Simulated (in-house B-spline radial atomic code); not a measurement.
# Og¹⁰⁵⁺: binding energies from hole states

Aim: binding energies of the shells of Og¹⁰⁵⁺, from runs with electrons taken out, set against the orbital energies of the parent.

Method: Dirac-Hartree-Fock, average of configuration, Fermi nucleus, basis-set limit. Code: in-house B-spline radial atomic code version 1.

**1. What is computed**

- element: oganesson (Z = 118)
- charge: +105
- electrons: 13
- configuration: [Ne] 3s2 3p1
- Hamiltonian: Dirac-Coulomb
- nucleus: Fermi, rms radius 6.135 fm

The outer shells:

[Ne] 3s2 3p1
```
[Ne] core
3s [↑↓]
3p [↑ ][  ][  ]
```

The boxes draw the filling by Hund's rule, which heavy ions in jj coupling don't follow; these runs average over all states of the configuration.

The configuration is taken from the isoelectronic series, and need not be the lowest at this charge.

Settings of the run:

```ini
Z = 118
electrons = 13.0
configuration = [Ne] 3s2 3p1
hamiltonian = dirac
method = hf
spin_polarised = False
nucleus = fermi
rms_radius = 6.1351936736526005
mass_number = 295
atomic_mass = 295.216178
speed_of_light = 137.035999084
```

The reference is known from an earlier run: -36390.631340 hartree in all. Up to eight levels, counted from the top:

| orbital | occupation | energy (eV) | <r> (bohr) |
| --- | --- | --- | --- |
| 1s1/2 | 2 | -235384.1 | 0.008815 |
| 2s1/2 | 2 | -58752.2 | 0.03577 |
| 2p1/2 | 2 | -57899.8 | 0.02716 |
| 2p3/2 | 4 | -42787.3 | 0.04126 |
| 3s1/2 | 2 | -23182.3 | 0.09169 |
| 3p1/2 | 0.333333 | -22889.5 | 0.08361 |
| 3p3/2 | 0.666667 | -18709.9 | 0.1051 |

**2. The 1s hole**

Settings: those of step 1 with these lines changed.

```diff
@@ -1,4 +1,4 @@
 Z = 118
-electrons = 13.0
-configuration = [Ne] 3s2 3p1
+electrons = 12.0
+configuration = 1s1 2s2 2p6 3s2 3p1
 hamiltonian = dirac
```

Results of the run (chosen fields of its result record, rounded):

```text
{
  "status": "converged",
  "iterations": 7,
  "energy [hartree]": {"total": -27742.2453796, "kinetic": 47111.6511127, "nuclear": -76201.1696107, "coulomb": 1524.6136602, "exact_exchange": -177.340541831},
  "breit [hartree]": {"gaunt": 32.98489, "retardation": -3.509854, "frequency_dependence": -1.281162},
  "qed [hartree]": {"uehling": -29.25549, "wichmann_kroll": 1.876735},
  "recoil [hartree]": 0.03603147,
  "orbitals [hartree, bohr; first row names the columns]": [
    ["name", "occ", "eps", "<r>"],
    ["1s1/2", 1.0, -8759.4393, 0.0088014],
    ["2s1/2", 2.0, -2194.6079, 0.035464],
    ["2p1/2", 2.0, -2176.0642, 0.026756],
    ["2p3/2", 4.0, -1601.3783, 0.040877],
    ["3s1/2", 2.0, -867.45994, 0.090857],
    ["3p1/2", 0.33333, -859.70037, 0.082519],
    ["3p3/2", 0.66667, -700.78354, 0.10407]
  ],
  "sum_r [bohr^k]": {"-1": 646.7638, "1": 0.5753512, "2": 0.04366817},
  "energy_minus_base [hartree]": 8648.38596
}
```

It took 0.19 s on 1 thread, shared host.

energy_minus_base is the energy less that of the reference run.

**3. The 2s hole**

Settings: those of step 2 with these lines changed.

```diff
@@ -2,3 +2,3 @@
 electrons = 12.0
-configuration = 1s1 2s2 2p6 3s2 3p1
+configuration = 1s2 2s1 2p6 3s2 3p1
 hamiltonian = dirac
```

Result record:

```text
{
  "status": "converged",
  "iterations": 7,
  "energy [hartree]": {"total": -34231.806677, "kinetic": 58204.8958999, "nuclear": -93952.4946497, "coulomb": 1770.41666887, "exact_exchange": -254.624596096},
  "breit [hartree]": {"gaunt": 73.37377, "retardation": -5.606252, "frequency_dependence": -2.561457},
  "qed [hartree]": {"uehling": -42.21023, "wichmann_kroll": 2.738115},
  "recoil [hartree]": 0.03615937,
  "orbitals [hartree, bohr; first row names the columns]": [
    ["name", "occ", "eps", "<r>"],
    ["1s1/2", 2.0, -8685.5439, 0.0088143],
    ["2s1/2", 1.0, -2184.4699, 0.03573],
    ["2p1/2", 2.0, -2154.0918, 0.027036],
    ["2p3/2", 4.0, -1593.2281, 0.041074],
    ["3s1/2", 2.0, -864.16005, 0.091135],
    ["3p1/2", 0.33333, -855.17586, 0.082988],
    ["3p3/2", 0.66667, -698.9732, 0.10435]
  ],
  "sum_r [bohr^k]": {"-1": 797.6172, "1": 0.5512223, "2": 0.04255854},
  "energy_minus_base [hartree]": 2158.82466
}
```

It took 0.19 s on 1 thread, shared host.

**4. The 2p1/2 hole**

In configurations, a minus sign after the shell means j = l − 1/2 and a plus sign j = l + 1/2; the count of electrons follows.

Settings: those of step 3 with these lines changed.

```diff
@@ -2,3 +2,3 @@
 electrons = 12.0
-configuration = 1s2 2s1 2p6 3s2 3p1
+configuration = 1s2 2s2 2p-1 2p+4 3s2 3p1
 hamiltonian = dirac
```

Result record:

```text
{
  "status": "converged",
  "iterations": 7,
  "energy [hartree]": {"total": -34263.3418429, "kinetic": 58104.7741414, "nuclear": -93832.2002268, "coulomb": 1721.18937367, "exact_exchange": -257.105131252},
  "breit [hartree]": {"gaunt": 69.02616, "retardation": -5.597907, "frequency_dependence": -2.691109},
  "qed [hartree]": {"uehling": -44.5305, "wichmann_kroll": 2.848176},
  "recoil [hartree]": 0.04395077,
  "orbitals [hartree, bohr; first row names the columns]": [
    ["name", "occ", "eps", "<r>"],
    ["1s1/2", 2.0, -8698.1687, 0.0088041],
    ["2s1/2", 2.0, -2185.424, 0.035619],
    ["2p1/2", 1.0, -2161.6082, 0.02695],
    ["2p3/2", 4.0, -1597.0444, 0.041],
    ["3s1/2", 2.0, -865.38498, 0.091076],
    ["3p1/2", 0.33333, -855.22227, 0.083035],
    ["3p3/2", 0.66667, -699.66403, 0.10425]
  ],
  "sum_r [bohr^k]": {"-1": 796.6972, "1": 0.5591228, "2": 0.04305471},
  "energy_minus_base [hartree]": 2127.2895
}
```

Wall time 0.18 s (1 thread, shared host).

**5. The 2p3/2 hole**

Settings: those of step 4 with these lines changed.

```diff
@@ -2,3 +2,3 @@
 electrons = 12.0
-configuration = 1s2 2s2 2p-1 2p+4 3s2 3p1
+configuration = 1s2 2s2 2p-2 2p+3 3s2 3p1
 hamiltonian = dirac
```

Result record:

```text
{
  "status": "converged",
  "iterations": 7,
  "energy [hartree]": {"total": -34818.4251418, "kinetic": 60876.4764134, "nuclear": -97231.3887982, "coulomb": 1806.00476892, "exact_exchange": -269.517525934},
  "breit [hartree]": {"gaunt": 74.86348, "retardation": -5.499056, "frequency_dependence": -1.767279},
  "qed [hartree]": {"uehling": -45.73683, "wichmann_kroll": 2.942547},
  "recoil [hartree]": 0.03892397,
  "orbitals [hartree, bohr; first row names the columns]": [
    ["name", "occ", "eps", "<r>"],
    ["1s1/2", 2.0, -8679.0541, 0.0088122],
    ["2s1/2", 2.0, -2179.9119, 0.035683],
    ["2p1/2", 2.0, -2152.3773, 0.027074],
    ["2p3/2", 3.0, -1593.4661, 0.041082],
    ["3s1/2", 2.0, -864.16806, 0.091204],
    ["3p1/2", 0.33333, -854.57472, 0.083049],
    ["3p3/2", 0.66667, -698.48807, 0.10444]
  ],
  "sum_r [bohr^k]": {"-1": 825.5356, "1": 0.5461046, "2": 0.04211705},
  "energy_minus_base [hartree]": 1572.2062
}
```

It took 0.18 s on 1 thread, shared host.

**6. The 3s hole**

Settings: those of step 5 with these lines changed.

```diff
@@ -2,3 +2,3 @@
 electrons = 12.0
-configuration = 1s2 2s2 2p-2 2p+3 3s2 3p1
+configuration = 1s2 2s2 2p6 3s1 3p1
 hamiltonian = dirac
```

Result record:

```text
{
  "status": "converged",
  "iterations": 7,
  "energy [hartree]": {"total": -35538.7230348, "kinetic": 61039.2422475, "nuclear": -98212.8739785, "coulomb": 1921.03336392, "exact_exchange": -286.124667806},
  "breit [hartree]": {"gaunt": 78.19696, "retardation": -6.035071, "frequency_dependence": -2.499498},
  "qed [hartree]": {"uehling": -44.7357, "wichmann_kroll": 2.886662},
  "recoil [hartree]": 0.03832549,
  "orbitals [hartree, bohr; first row names the columns]": [
    ["name", "occ", "eps", "<r>"],
    ["1s1/2", 2.0, -8665.6529, 0.008814],
    ["2s1/2", 2.0, -2171.2943, 0.03577],
    ["2p1/2", 2.0, -2141.189, 0.027135],
    ["2p3/2", 4.0, -1584.6152, 0.041206],
    ["3s1/2", 1.0, -861.75749, 0.091423],
    ["3p1/2", 0.33333, -850.45752, 0.083347],
    ["3p3/2", 0.66667, -695.75633, 0.10478]
  ],
  "sum_r [bohr^k]": {"-1": 833.815, "1": 0.4973171, "2": 0.03469233},
  "energy_minus_base [hartree]": 851.908305
}
```

Wall time 0.18 s (1 thread, shared host).

**7. The 3p hole**

Settings: those of step 6 with these lines changed.

```diff
@@ -2,3 +2,3 @@
 electrons = 12.0
-configuration = 1s2 2s2 2p6 3s1 3p1
+configuration = 1s2 2s2 2p6 3s2
 hamiltonian = dirac
```

Result record:

```text
{
  "status": "converged",
  "iterations": 7,
  "energy [hartree]": {"total": -35651.8762794, "kinetic": 61526.2148259, "nuclear": -98818.7369847, "coulomb": 1937.23961902, "exact_exchange": -296.593739693},
  "breit [hartree]": {"gaunt": 78.17628, "retardation": -5.99319, "frequency_dependence": -2.370527},
  "qed [hartree]": {"uehling": -45.56763, "wichmann_kroll": 2.931486},
  "recoil [hartree]": 0.03972464,
  "orbitals [hartree, bohr; first row names the columns]": [
    ["name", "occ", "eps", "<r>"],
    ["1s1/2", 2.0, -8665.1027, 0.0088134],
    ["2s1/2", 2.0, -2171.3305, 0.035745],
    ["2p1/2", 2.0, -2140.47, 0.02714],
    ["2p3/2", 4.0, -1584.1164, 0.041212],
    ["3s1/2", 2.0, -860.47926, 0.091471]
  ],
  "sum_r [bohr^k]": {"-1": 838.9823, "1": 0.4911852, "2": 0.03314029},
  "energy_minus_base [hartree]": 738.75506
}
```

It took 0.14 s on 1 thread, shared host.

**8. What the holes cost**

| hole | ΔSCF (eV) | −ε of the parent (eV) | −ε less ΔSCF (eV) |
| --- | --- | --- | --- |
| 1s | 235334.6 | 235384.1 | 49.52 |
| 2s | 58744.6 | 58752.2 | 7.55 |
| 2p1/2 | 57886.5 | 57899.8 | 13.26 |
| 2p3/2 | 42781.9 | 42787.3 | 5.39 |
| 3s | 23181.6 | 23182.3 | 0.66 |
| 3p | 20102.5 | - | - |

What this shows: Koopmans' values overshoot, as they freeze the orbitals; relaxation lowers the cost by 49.5 eV for 1s and 0.66 eV for 3s. The spin-orbit splitting of the 2p hole is 15104.59 eV. Two partly filled shells share a symmetry and can mix in the average, which may lower the energy, in these hole states: 2p1/2; 2p3/2. A dash stands where an open shell is averaged over j, so that no single parent level belongs to the hole. Values are for the free ion, measured from the vacuum level.
